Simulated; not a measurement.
# Sn2Ru: one candidate of a structure search

Where does this trial cell of Sn2Ru go when cell and atoms are let free?

Computed with an electronic-structure code (DFT PBE, scalar-relativistic, plane waves, PAW, unless a step's input says otherwise).

## (1) The system as given

Symmetry: P6_3mc, No. 186, hexagonal system. The conventional cell has a = 4.564 Å, b = 4.564 Å, c = 7.481 Å, α = 90.00°, β = 90.00°, γ = 120.00°. Sn (site symmetry 3m) is surrounded by 1 Ru at 2.31 Å. Sn (site symmetry 3m) has 3 Ru at 2.64 Å as nearest neighbours. Ru (site symmetry 3m) has 4 Sn at 2.31 to 2.64 Å as nearest neighbours.

Structure file:

```cif
data_structure
_symmetry_space_group_name_H-M 'P6_3mc'
_symmetry_Int_Tables_number 186
_cell_length_a 4.5642
_cell_length_b 4.5642
_cell_length_c 7.4809
_cell_angle_alpha 90.000
_cell_angle_beta 90.000
_cell_angle_gamma 120.000
_cell_volume 134.96
loop_
_atom_site_label
_atom_site_type_symbol
_atom_site_symmetry_multiplicity
_atom_site_Wyckoff_symbol
_atom_site_fract_x
_atom_site_fract_y
_atom_site_fract_z
_atom_site_occupancy
Sn1 Sn 2 b 0.33333 0.66667 0.31895 1
Sn2 Sn 2 a 0.00000 0.00000 0.52667 1
Ru1 Ru 2 b 0.33333 0.66667 0.00963 1
```

Recipe of the guess: random cell by space group and Wyckoff sites (P6_3mc, No. 186). Its size is a rough estimate.

## (2) The guess as it stands, on a coarse mesh

Contents of input.yaml:

```yaml
crystal:
  lattice:
    - [4.56423359, 0.0, 0.0]
    - [-2.2821168, 3.95274224, 0.0]
    - [0.0, 0.0, 7.48085378]
  atoms:
    - { symbol: Sn, position: [0.33333333, 0.66666667, 0.31894567] }
    - { symbol: Sn, position: [0.66666667, 0.33333333, 0.81894567] }
    - { symbol: Sn, position: [0.0, 0.0, 0.52667072] }
    - { symbol: Sn, position: [0.0, 0.0, 0.02667072] }
    - { symbol: Ru, position: [0.33333333, 0.66666667, 0.00963113] }
    - { symbol: Ru, position: [0.66666667, 0.33333333, 0.50963113] }
basis:
  ecutwfc: 420
kpoints:
  mp_grid: { grid: [6, 6, 2] }
hamiltonian:
  xc: pbe
scf:
  occupations: { method: gaussian, width: 0.1 }
  lower_state_search: "off"
output:
  forces: true
  stress: true
  eigenvalues: true
```

Command:

```bash
$ dft run input.yaml --threads 1 --pin off --max-ram 2560MiB --backend cpu --events-out ev --progress --plain --runs-dir out
```

Output, shortened:

```text
[...]
SCF converged after 7 iterations
Free energy (F): -35851.858514 eV
[...]
E sigma→0 (E₀):  -35851.841290 eV
Entropy (-TS):   -0.034448 eV (-5.741 meV/atom)
Fermi energy:    13.145460 eV
[...]
--- Forces (eV/Å), atoms counted from 1 ---
  atom   1  Sn    -0.00000000    -0.00000000     3.87882501
  atom   2  Sn     0.00000000     0.00000000     3.87882501
  atom   3  Sn    -0.00000000    -0.00000000     0.74572890
  atom   4  Sn     0.00000000     0.00000000     0.74572890
  atom   5  Ru     0.00000000     0.00000000    -4.62460700
  atom   6  Ru    -0.00000000    -0.00000000    -4.62460700
[...]
--- Stress (GPa, compression-positive) ---
        1.199879       0.000000       0.000000
        0.000000       1.199879      -0.000000
       -0.000000       0.000000      27.303038
  P = ⅓ Tr σ = 9.9009 GPa (99.009 kbar)
--- Band table (eV; the first three rows and the last of 14) ---
[...]
```

Wall time 3.2 s (1 thread of AMD EPYC 9R45 (Zen 5), shared host); peak memory 0.42 GiB.

Read-out: pressure 9.9 GPa, largest force 4.62 eV/Å, gap on this mesh none (metal). A guess like this is first relaxed loosely on the coarse mesh.

(Continued in part 2 of 4.)
